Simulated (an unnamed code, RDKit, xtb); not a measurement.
**C4H5BF2O2: ranking a sample of isomers**

Which of a sample of isomers of C4H5BF2O2 is the most stable in the gas at 298.15 K, and what are its properties? The sample is small against all isomers, and the most stable one of this formula need not be in it.

The funnel: GFN2-xTB relaxations, single points with a density functional, relaxations at B3LYP-D3(BJ)/def2-SVP, harmonic vibrations (at GFN2-xTB), and a last energy at a higher level. All values are calculated.

## (1) Candidates

Isomers were taken from a list of plausible structures; this is a sample, not all of them. That gives 10 candidates.

| label | SMILES | spin |
| --- | --- | --- |
| c131 | O=C1CCO[C@@H]1B(F)F | singlet |
| c367 | C/C(=C\B(F)F)OC=O | singlet |
| c419 | O=C1COC[C@@H]1B(F)F | singlet |
| c459 | O=C(O)C1(B(F)F)CC1 | singlet |
| c586 | FB(F)/C=C1\COCO1 | singlet |
| c602 | OB(O)/C=C/C(F)=C\F | singlet |
| c653 | CC(=O)O/C=C\B(F)F | singlet |
| c681 | O=C1C[C@H](CB(F)F)O1 | singlet |
| c722 | FCC1=C(F)OBOC1 | singlet |
| c806 | O=C/C(=C\B(F)F)CO | singlet |

Candidates are built by distance geometry, with a force field where one applies, in up to four conformers (letters a to d).

## (2) Search with GFN2-xTB

All 24 starts are relaxed the same way. One of them, c681c (taken from a list of plausible isomers, embedded by distance geometry and UFF), in full:

start.xyz

```xyz
14
c681c
C     -1.863838    -0.507587    -0.488386
C     -0.416598    -0.457683    -0.162358
C     -0.316722    -1.719237    -0.675674
C      0.658599    -1.736105    -1.899788
B      2.196413    -1.674136    -1.520246
F      2.704848    -0.501316    -0.928409
F      3.123542    -2.768309    -1.827804
O     -2.860573     0.238427    -0.418794
O     -1.582280    -1.800589    -1.076108
H      0.099291     0.424280    -0.676353
H     -0.242321    -0.364054     0.927409
H      0.032715    -2.480374     0.050172
H      0.502410    -2.752321    -2.480412
H      0.470968    -0.978949    -2.643462
```

On the command line:

```bash
xtb start.xyz --gfn 2 --opt
```

Standard output, shortened:

```text
* xtb version 6.7.1
[...]
          :  # basis functions                  41          :
[...]
          :  # electrons                        50          :
[...]
          :  Hamiltonian                  GFN2-xTB          :
[...]
          :  net charge                          0          :
          :  unpaired electrons                  0          :
[...]
   *** convergence criteria satisfied after 12 iterations ***
[...]
   *** GEOMETRY OPTIMIZATION CONVERGED AFTER 34 ITERATIONS ***
[...]
   *** convergence criteria satisfied after 3 iterations ***
[...]
         ::                     SUMMARY                     ::
         :::::::::::::::::::::::::::::::::::::::::::::::::::::
         :: total energy             -30.033307748197 Eh    ::
         :: gradient norm              0.000799718193 Eh/a0 ::
         :: HOMO-LUMO gap              4.797227686220 eV    ::
         ::.................................................::
         :: SCC energy               -30.263184971302 Eh    ::
         :: -> isotropic ES            0.094312800644 Eh    ::
         :: -> anisotropic ES          0.001680715699 Eh    ::
         :: -> anisotropic XC         -0.003384914199 Eh    ::
         :: -> dispersion             -0.008617315005 Eh    ::
         :: repulsion energy           0.229877223105 Eh    ::
         :: add. restraining           0.000000000000 Eh    ::
         :: total charge               0.000000000000 e     ::
         :::::::::::::::::::::::::::::::::::::::::::::::::::::
[...]
        25        2.0000           -0.4330509             -11.7839 (HOMO)
        26                         -0.2567560              -6.9867 (LUMO)
[...]
          | TOTAL ENERGY              -30.033307748197 Eh   |
          | GRADIENT NORM               0.000799718193 Eh/α |
          | HOMO-LUMO GAP               4.797227686220 eV   |
           -------------------------------------------------
[...]
```

## (3) Distinct minima at GFN2-xTB

24 of the 24 relaxations converged; 5 ended on a minimum already found. 19 distinct structures remain:

```csv
label,start,SMILES after,spin,energy (kcal/mol),note
c653b,drawn,CC1=[O+]C=C[B-](F)(F)O1,singlet,0.0,bonds changed
c459a,drawn,O=C(O)C1(B(F)F)CC1,singlet,6.5,
c681c,drawn,O=C1C[C@H](CB(F)F)O1,singlet,6.6,
c681a,drawn,O=C1C[C@H](CB(F)F)O1,singlet,6.9,
c681d,drawn,O=C1C[C@H](CB(F)F)O1,singlet,7.1,
c419c,drawn,O=C1COC[C@@H]1B(F)F,singlet,9.0,
c586a,drawn,FB(F)/C=C1\COCO1,singlet,9.0,
c419b,drawn,O=C1COC[C@@H]1B(F)F,singlet,9.3,
c653a,drawn,CC(=O)O/C=C\B(F)F,singlet,9.4,
c131c,drawn,O=C1CCO[C@@H]1B(F)F,singlet,10.2,
c131a,drawn,O=C1CCO[C@@H]1B(F)F,singlet,10.7,
c722a,drawn,FCC1=C(F)OBOC1,singlet,12.0,
c367b,drawn,C/C(=C\B(F)F)OC=O,singlet,12.8,
c367a,drawn,C/C(=C\B(F)F)OC=O,singlet,12.8,
c806d,drawn,OCC1=C[B-](F)(F)[O+]=C1,singlet,30.7,bonds changed
c806b,drawn,O=C/C(=C\B(F)F)CO,singlet,38.8,
c806c,drawn,O=C/C(=C\B(F)F)CO,singlet,39.1,
c806a,drawn,O=C/C(=C\B(F)F)CO,singlet,39.6,
c602a,drawn,OB(O)/C=C/C(F)=C\F,singlet,45.0,
```

## (4) Single points on the low minima

A choice of the minima (the low ones first, few conformers of a pattern, up to a cap) and the lowest that fell apart get a single point at r2SCAN-D4/def2-SVP on the tight-binding geometry, and one at HF/STO-3G for comparison. The lowest singlets are also tried as triplets at the same geometry (label ending in t). The first, c653b:

input.yaml

```yaml
crystal:
  periodic: [false, false, false]
  atoms:
    - {symbol: C, position_ang: [1.579449, 1.043060, 1.541768]}
    - {symbol: C, position_ang: [1.140417, -0.272019, 0.978054]}
    - {symbol: C, position_ang: [0.702160, -1.444280, -1.013142]}
    - {symbol: C, position_ang: [0.338882, -2.562451, -0.410846]}
    - {symbol: B, position_ang: [0.332750, -2.675771, 1.194181]}
    - {symbol: F, position_ang: [-0.895163, -2.802765, 1.765387]}
    - {symbol: F, position_ang: [1.242984, -3.536935, 1.723021]}
    - {symbol: O, position_ang: [0.848332, -1.203397, 1.731679]}
    - {symbol: O, position_ang: [1.103350, -0.295288, -0.321477]}
    - {symbol: H, position_ang: [0.777091, 1.768599, 1.414700]}
    - {symbol: H, position_ang: [2.450422, 1.407770, 1.002919]}
    - {symbol: H, position_ang: [1.799380, 0.933353, 2.599124]}
    - {symbol: H, position_ang: [0.747301, -1.247562, -2.074324]}
    - {symbol: H, position_ang: [0.044575, -3.400408, -1.020256]}
basis:
  gaussian:
    orbitals: def2-SVP
total_charge: 0
hamiltonian:
  xc: {name: r2SCAN}
  dispersion: d4
scf:
  lower_state_search: off
```

On the command line:

```bash
dft run input.yaml --threads 4 --pin off --max-ram 7830MiB --events-out events.jsonl --progress --plain --runs-dir runs
```

Standard output, shortened:

```text
Warning: RAYON_NUM_THREADS=4 ignored (pool sized by the plan → 4); use --threads N
Functional definition: r2SCAN
  name "r2SCAN"
[...]
1658 factors; their error is unknown
[...]
mean field -14419.02732953 eV, -529.8894807925 hartree, gradient 2.8e-6 eV, S^2 0.000000; 0 other end points of the search recorded, 0 dependent functions left out
reference -14419.02734035 eV, -529.8894811902 hartree; 34, 34 occupied and 117, 117 virtual orbitals, 1658 factors
Total energy: -14419.11633051 eV, -529.8927515181 hartree
Checks for a lower state left out: stability, starts, cluster_reference, orbital_swaps, neighbouring_geometries, increment
```

Run time: 2.3 s. Hardware: 4 threads of Arm Neoverse V1, shared host; peak memory 0.2 GiB.

Relative energies in kcal/mol, each column from its lowest structure that stays in one piece:

| label | SMILES | spin | GFN2-xTB | HF/STO-3G | r2SCAN-D4/def2-SVP |
| --- | --- | --- | --- | --- | --- |
| c653b | CC1=[O+]C=C[B-](F)(F)O1 | singlet | 0.0 | 12.2 | 0.0 |
| c459a | O=C(O)C1(B(F)F)CC1 | singlet | 6.5 | 28.0 | 2.1 |
| c653a | CC(=O)O/C=C\B(F)F | singlet | 9.4 | 24.4 | 5.5 |
| c681c | O=C1C[C@H](CB(F)F)O1 | singlet | 6.6 | 5.2 | 7.4 |
| c681a | O=C1C[C@H](CB(F)F)O1 | singlet | 6.9 | 4.8 | 7.8 |
| c367a | C/C(=C\B(F)F)OC=O | singlet | 12.8 | 32.7 | 10.6 |
| c367b | C/C(=C\B(F)F)OC=O | singlet | 12.8 | 31.8 | 10.9 |
| c419c | O=C1COC[C@@H]1B(F)F | singlet | 9.0 | 0.0 | 16.5 |
| c419b | O=C1COC[C@@H]1B(F)F | singlet | 9.3 | 0.9 | 17.0 |
| c131a | O=C1CCO[C@@H]1B(F)F | singlet | 10.7 | 0.9 | 18.4 |
| c131c | O=C1CCO[C@@H]1B(F)F | singlet | 10.2 | 1.7 | 18.9 |
| c586a | FB(F)/C=C1\COCO1 | singlet | 9.0 | 6.7 | 22.8 |
| c722a | FCC1=C(F)OBOC1 | singlet | 12.0 | 22.2 | 50.4 |
| c653at | CC(=O)O/C=C\B(F)F | triplet | – | – | 88.1 |
| c653bt | CC1=[O+]C=C[B-](F)(F)O1 | triplet | – | – | 90.7 |
| c459at | O=C(O)C1(B(F)F)CC1 | triplet | – | – | 126.7 |

Measured from c653b, GFN2-xTB misplaces c722a by 38 kcal/mol against r2SCAN-D4/def2-SVP, so minima dropped on its energies alone could hide the lowest isomer.

## (5) Relaxing the best candidates

6 candidates are relaxed at B3LYP-D3(BJ)/def2-SVP (chosen among the lowest in one piece, one conformer a pattern). The first, c653b:

Edit input.yaml of step 4 so:

```diff
@@ -20,7 +20,8 @@
     orbitals: def2-SVP
-total_charge: 0
 hamiltonian:
-  xc: {name: r2SCAN}
-  dispersion: d4
+  xc: {name: B3LYP}
+  dispersion: d3bj
 scf:
   lower_state_search: off
+relax:
+  f_tol: 0.006
```

On the command line:

```bash
dft run input.yaml --threads 4 --pin off --max-ram 7830MiB --events-out events.jsonl --progress --plain --runs-dir runs
```

Standard output:

```text
Warning: RAYON_NUM_THREADS=4 ignored (pool sized by the plan → 4); use --threads N
The last accepted step is kept in runs//last_step.txt (removed where the run ends without a failure and the disk answers)
Functional definition: B3LYP
  name "B3LYP"
  parameter a0 = 0.2
  parameter ax = 0.72
  parameter ac = 0.81
  exchange = (1 - a0 - ax)*slater_x + ax*b88_x + a0*exact_x
  correlation = (1 - ac)*vwn_rpa_c + ac*lyp_c
these checks for a lower state are left out or cut short: stability, starts, cluster_reference, orbital_swaps, neighbouring_geometries, increment
1669 factors; integrals over basis functions are off by at most 3.6e-4 eV
mean field evaluation 1: about -14416.1079 eV, gradient 7.1e1 eV
mean field evaluation 2: about -14409.3819 eV, gradient 9.3e1 eV
mean field evaluation 4: about -14426.1851 eV, gradient 5.9e0 eV
mean field evaluation 8: about -14426.3244 eV, gradient 4.1e-1 eV
mean field evaluation 16: about -14426.3247 eV, gradient 1.8e-4 eV
mean field -14426.32474575 eV, -530.1576558920 hartree, gradient 3.0e-6 eV, S^2 0.000000; 0 other end points of the search recorded, 0 dependent functions left out
the calculation of the forces begins
reference -14426.32501931 eV, -530.1576659452 hartree; 34, 34 occupied and 117, 117 virtual orbitals, 1669 factors
relax step   1: F+E_penalty+E_count = -14426.86002179 eV  Δ(F+E_penalty+E_count) = +0.000e0 eV  max|allowed force component| = 1.123e0 eV/Å  Δτ_max = 0.0000 Å  (18 SCF iters, accepted)
these checks for a lower state are left out or cut short: stability, starts, cluster_reference, orbital_swaps, neighbouring_geometries, increment
1669 factors; integrals over basis functions are off by at most 3.6e-4 eV
mean field -14426.36752862 eV, -530.1592281336 hartree, gradient 1.2e-6 eV, S^2 0.000000; 0 other end points of the search recorded, 0 dependent functions left out
the calculation of the forces begins
reference -14426.36780311 eV, -530.1592382209 hartree; 34, 34 occupied and 117, 117 virtual orbitals, 1669 factors
relax step   2: F+E_penalty+E_count = -14426.90100126 eV  Δ(F+E_penalty+E_count) = -4.098e-2 eV  max|allowed force component| = 4.293e-1 eV/Å  Δτ_max = 0.0193 Å  (22 SCF iters, accepted)
these checks for a lower state are left out or cut short: stability, starts, cluster_reference, orbital_swaps, neighbouring_geometries, increment
1669 factors; integrals over basis functions are off by at most 3.6e-4 eV
mean field evaluation 32: about -14426.3755 eV, gradient 1.0e-4 eV
mean field -14426.37550494 eV, -530.1595212580 hartree, gradient 1.3e-6 eV, S^2 0.000000; 0 other end points of the search recorded, 0 dependent functions left out
the calculation of the forces begins
reference -14426.37577996 eV, -530.1595313649 hartree; 34, 34 occupied and 117, 117 virtual orbitals, 1669 factors
relax step   3: F+E_penalty+E_count = -14426.90805523 eV  Δ(F+E_penalty+E_count) = -7.054e-3 eV  max|allowed force component| = 9.742e-2 eV/Å  Δτ_max = 0.0104 Å  (22 SCF iters, accepted)
[... from here on, the SCF cycles and remarks between the steps are left out ...]
relax step   4: F+E_penalty+E_count = -14426.90837634 eV  Δ(F+E_penalty+E_count) = -3.211e-4 eV  max|allowed force component| = 1.049e-1 eV/Å  Δτ_max = 0.0123 Å  (22 SCF iters, accepted)
relax step   5: F+E_penalty+E_count = -14426.90869926 eV  Δ(F+E_penalty+E_count) = -3.229e-4 eV  max|allowed force component| = 3.955e-2 eV/Å  Δτ_max = 0.0153 Å  (22 SCF iters, accepted)
relax step   6: F+E_penalty+E_count = -14426.90887014 eV  Δ(F+E_penalty+E_count) = -1.709e-4 eV  max|allowed force component| = 2.543e-2 eV/Å  Δτ_max = 0.0136 Å  (22 SCF iters, accepted)
relax step   7: F+E_penalty+E_count = -14426.90892805 eV  Δ(F+E_penalty+E_count) = -5.792e-5 eV  max|allowed force component| = 7.012e-3 eV/Å  Δτ_max = 0.0021 Å  (14 SCF iters, accepted)
relax step   8: F+E_penalty+E_count = -14426.90897898 eV  Δ(F+E_penalty+E_count) = -5.092e-5 eV  max|allowed force component| = 1.992e-2 eV/Å  Δτ_max = 0.0130 Å  (15 SCF iters, accepted)
relax step   9: F+E_penalty+E_count = -14426.90905893 eV  Δ(F+E_penalty+E_count) = -7.995e-5 eV  max|allowed force component| = 3.811e-2 eV/Å  Δτ_max = 0.0292 Å  (21 SCF iters, accepted)
relax step  10: F+E_penalty+E_count = -14426.90911648 eV  Δ(F+E_penalty+E_count) = -5.756e-5 eV  max|allowed force component| = 3.541e-2 eV/Å  Δτ_max = 0.0236 Å  (21 SCF iters, accepted)
relax step  11: F+E_penalty+E_count = -14426.90916459 eV  Δ(F+E_penalty+E_count) = -4.811e-5 eV  max|allowed force component| = 3.246e-2 eV/Å  Δτ_max = 0.0133 Å  (14 SCF iters, accepted)
relax step  12: F+E_penalty+E_count = -14426.90924098 eV  Δ(F+E_penalty+E_count) = -7.640e-5 eV  max|allowed force component| = 6.343e-2 eV/Å  Δτ_max = 0.0316 Å  (21 SCF iters, accepted)
relax step  13: F+E_penalty+E_count = -14426.90931295 eV  Δ(F+E_penalty+E_count) = -7.197e-5 eV  max|allowed force component| = 4.512e-2 eV/Å  Δτ_max = 0.0048 Å  (15 SCF iters, accepted)
relax step  14: F+E_penalty+E_count = -14426.90943086 eV  Δ(F+E_penalty+E_count) = -1.179e-4 eV  max|allowed force component| = 1.688e-2 eV/Å  Δτ_max = 0.0124 Å  (14 SCF iters, accepted)
relax step  15: F+E_penalty+E_count = -14426.90949337 eV  Δ(F+E_penalty+E_count) = -6.250e-5 eV  max|allowed force component| = 1.169e-2 eV/Å  Δτ_max = 0.0196 Å  (22 SCF iters, accepted)
relax step  16: F+E_penalty+E_count = -14426.90888979 eV  Δ(F+E_penalty+E_count) = +6.036e-4 eV  max|allowed force component| = 1.278e-1 eV/Å  Δτ_max = 0.0889 Å  (20 SCF iters, rejected (line search))
relax step  17: F+E_penalty+E_count = -14426.89771885 eV  Δ(F+E_penalty+E_count) = +1.177e-2 eV  max|allowed force component| = 3.661e-1 eV/Å  Δτ_max = 0.0233 Å  (21 SCF iters, rejected (line search))
relax step  18: F+E_penalty+E_count = -14426.90952606 eV  Δ(F+E_penalty+E_count) = -3.269e-5 eV  max|allowed force component| = 8.863e-3 eV/Å  Δτ_max = 0.0095 Å  (14 SCF iters, accepted)
relax step  19: F+E_penalty+E_count = -14426.90960228 eV  Δ(F+E_penalty+E_count) = -7.621e-5 eV  max|allowed force component| = 1.515e-2 eV/Å  Δτ_max = 0.0356 Å  (21 SCF iters, accepted)
relax step  20: F+E_penalty+E_count = -14426.90927746 eV  Δ(F+E_penalty+E_count) = +3.248e-4 eV  max|allowed force component| = 7.922e-2 eV/Å  Δτ_max = 0.0487 Å  (21 SCF iters, rejected (line search))
relax step  21: F+E_penalty+E_count = -14426.90964691 eV  Δ(F+E_penalty+E_count) = -4.464e-5 eV  max|allowed force component| = 1.404e-2 eV/Å  Δτ_max = 0.0114 Å  (14 SCF iters, accepted)
relax step  22: F+E_penalty+E_count = -14426.90967401 eV  Δ(F+E_penalty+E_count) = -2.709e-5 eV  max|allowed force component| = 2.515e-2 eV/Å  Δτ_max = 0.0241 Å  (21 SCF iters, accepted)
relax step  23: F+E_penalty+E_count = -14426.90968906 eV  Δ(F+E_penalty+E_count) = -1.506e-5 eV  max|allowed force component| = 2.077e-2 eV/Å  Δτ_max = 0.0071 Å  (14 SCF iters, accepted)
relax step  24: F+E_penalty+E_count = -14426.90972385 eV  Δ(F+E_penalty+E_count) = -3.479e-5 eV  max|allowed force component| = 1.157e-2 eV/Å  Δτ_max = 0.0097 Å  (14 SCF iters, accepted)
relax step  25: F+E_penalty+E_count = -14426.90975165 eV  Δ(F+E_penalty+E_count) = -2.780e-5 eV  max|allowed force component| = 1.126e-2 eV/Å  Δτ_max = 0.0192 Å  (22 SCF iters, accepted)
relax step  26: F+E_penalty+E_count = -14426.90976529 eV  Δ(F+E_penalty+E_count) = -1.363e-5 eV  max|allowed force component| = 8.084e-3 eV/Å  Δτ_max = 0.0149 Å  (14 SCF iters, accepted)
relax step  27: F+E_penalty+E_count = -14426.90977252 eV  Δ(F+E_penalty+E_count) = -7.232e-6 eV  max|allowed force component| = 1.029e-2 eV/Å  Δτ_max = 0.0120 Å  (14 SCF iters, accepted)
relax step  28: F+E_penalty+E_count = -14426.90977777 eV  Δ(F+E_penalty+E_count) = -5.254e-6 eV  max|allowed force component| = 8.891e-3 eV/Å  Δτ_max = 0.0020 Å  (13 SCF iters, accepted)
relax step  29: F+E_penalty+E_count = -14426.90978953 eV  Δ(F+E_penalty+E_count) = -1.176e-5 eV  max|allowed force component| = 7.142e-3 eV/Å  Δτ_max = 0.0126 Å  (14 SCF iters, accepted)
relax step  30: F+E_penalty+E_count = -14426.90979346 eV  Δ(F+E_penalty+E_count) = -3.933e-6 eV  max|allowed force component| = 5.838e-3 eV/Å  Δτ_max = 0.0090 Å  (14 SCF iters, accepted)
relax step  31: F+E_penalty+E_count = -14426.90979639 eV  Δ(F+E_penalty+E_count) = -2.929e-6 eV  max|allowed force component| = 5.411e-3 eV/Å  Δτ_max = 0.0108 Å  (14 SCF iters, accepted)
relax step  32: F+E_penalty+E_count = -14426.90978866 eV  Δ(F+E_penalty+E_count) = +7.733e-6 eV  max|allowed force component| = 1.195e-2 eV/Å  Δτ_max = 0.0161 Å  (22 SCF iters, rejected (line search))
these checks for a lower state are left out or cut short: stability, starts, cluster_reference, orbital_swaps, neighbouring_geometries, increment
1669 factors; integrals over basis functions are off by at most 3.6e-4 eV
mean field evaluation 224: about -14426.3001 eV, gradient 3.0e-1 eV
mean field -14426.37739377 eV, -530.1595906713 hartree, gradient 1.5e-6 eV, S^2 0.000000; 0 other end points of the search recorded, 0 dependent functions left out
the calculation of the forces begins
reference -14426.37767155 eV, -530.1596008796 hartree; 34, 34 occupied and 117, 117 virtual orbitals, 1669 factors
relax step  33: F+E_penalty+E_count = -14426.90979922 eV  Δ(F+E_penalty+E_count) = -2.833e-6 eV  max|allowed force component| = 4.329e-3 eV/Å  Δτ_max = 0.0041 Å  (14 SCF iters, accepted)
Total energy: -14426.91007700 eV, -530.1791664190 hartree
Atom 0 at     1.585546     1.058012     1.541594 Å, force    -0.000560    -0.002110    -0.001374 eV/Å
Atom 1 at     1.167062    -0.257093     0.970589 Å, force    -0.004329     0.003205     0.000677 eV/Å
Atom 2 at     0.763148    -1.481160    -1.022884 Å, force     0.001308    -0.004138     0.000552 eV/Å
Atom 3 at     0.348050    -2.574797    -0.392461 Å, force     0.000387     0.002195    -0.001328 eV/Å
Atom 4 at     0.273194    -2.679098     1.201062 Å, force     0.000516     0.002052    -0.000745 eV/Å
Atom 5 at    -0.986590    -2.742321     1.721803 Å, force    -0.000353    -0.000095    -0.000191 eV/Å
Atom 6 at     1.156759    -3.548792     1.770055 Å, force     0.001173    -0.000682     0.000784 eV/Å
Atom 7 at     0.819550    -1.191767     1.707060 Å, force     0.000626    -0.002076    -0.000989 eV/Å
Atom 8 at     1.174587    -0.315604    -0.335846 Å, force     0.000416     0.000190     0.001388 eV/Å
Atom 9 at     0.679160     1.654932     1.737678 Å, force     0.000570    -0.000339    -0.000154 eV/Å
Atom 10 at     2.222420     1.606592     0.837168 Å, force     0.000568    -0.000085     0.000210 eV/Å
Atom 11 at     2.096154     0.894835     2.499276 Å, force     0.000842     0.000662     0.000167 eV/Å
Atom 12 at     0.856899    -1.297460    -2.093103 Å, force    -0.000102     0.001341     0.000361 eV/Å
Atom 13 at     0.055992    -3.414372    -1.031203 Å, force    -0.001060    -0.000118     0.000642 eV/Å
Dipole moment:     0.363459     1.037067    -0.496150 e Å
Checks for a lower state left out: stability, starts, cluster_reference, orbital_swaps, neighbouring_geometries, increment
```

Wall time 85 s (4 threads of Arm Neoverse V1, shared host); peak memory 0.41 GiB.

Energy change by step (eV): 0.0000, -0.0410, -0.0480, -0.0484, -0.0487, -0.0488, -0.0489, -0.0490, -0.0490, -0.0491, -0.0491, -0.0492, -0.0493, -0.0494, -0.0495, -0.0489, -0.0377, -0.0495, -0.0496, -0.0493, -0.0496, -0.0497, -0.0497, -0.0497, -0.0497, -0.0497, -0.0498, -0.0498, -0.0498, -0.0498.

After the run. Bond lengths: C1–C2 1.494 Å, C3–C4 1.329 Å, C4–B5 1.599 Å, B5–F6 1.365 Å, B5–F7 1.364 Å, C2–O8 1.240 Å, B5–O8 1.663 Å, C2–O9 1.308 Å, C3–O9 1.414 Å, C1–H10 1.103 Å, C1–H11 1.097 Å, C1–H12 1.097 Å, C3–H13 1.090 Å, C4–H14 1.095 Å. Some angles: C1–C2–O8 121.0°, C1–C2–O9 114.8°, O8–C2–O9 124.2°, C3–C4–B5 122.8°, C4–C3–O9 122.6°, C4–B5–F6 115.3°, C4–B5–F7 115.3°, C4–B5–O8 103.3°, F6–B5–F7 114.2°, F6–B5–O8 103.2°.

(Part 1 of 2 ends here.)
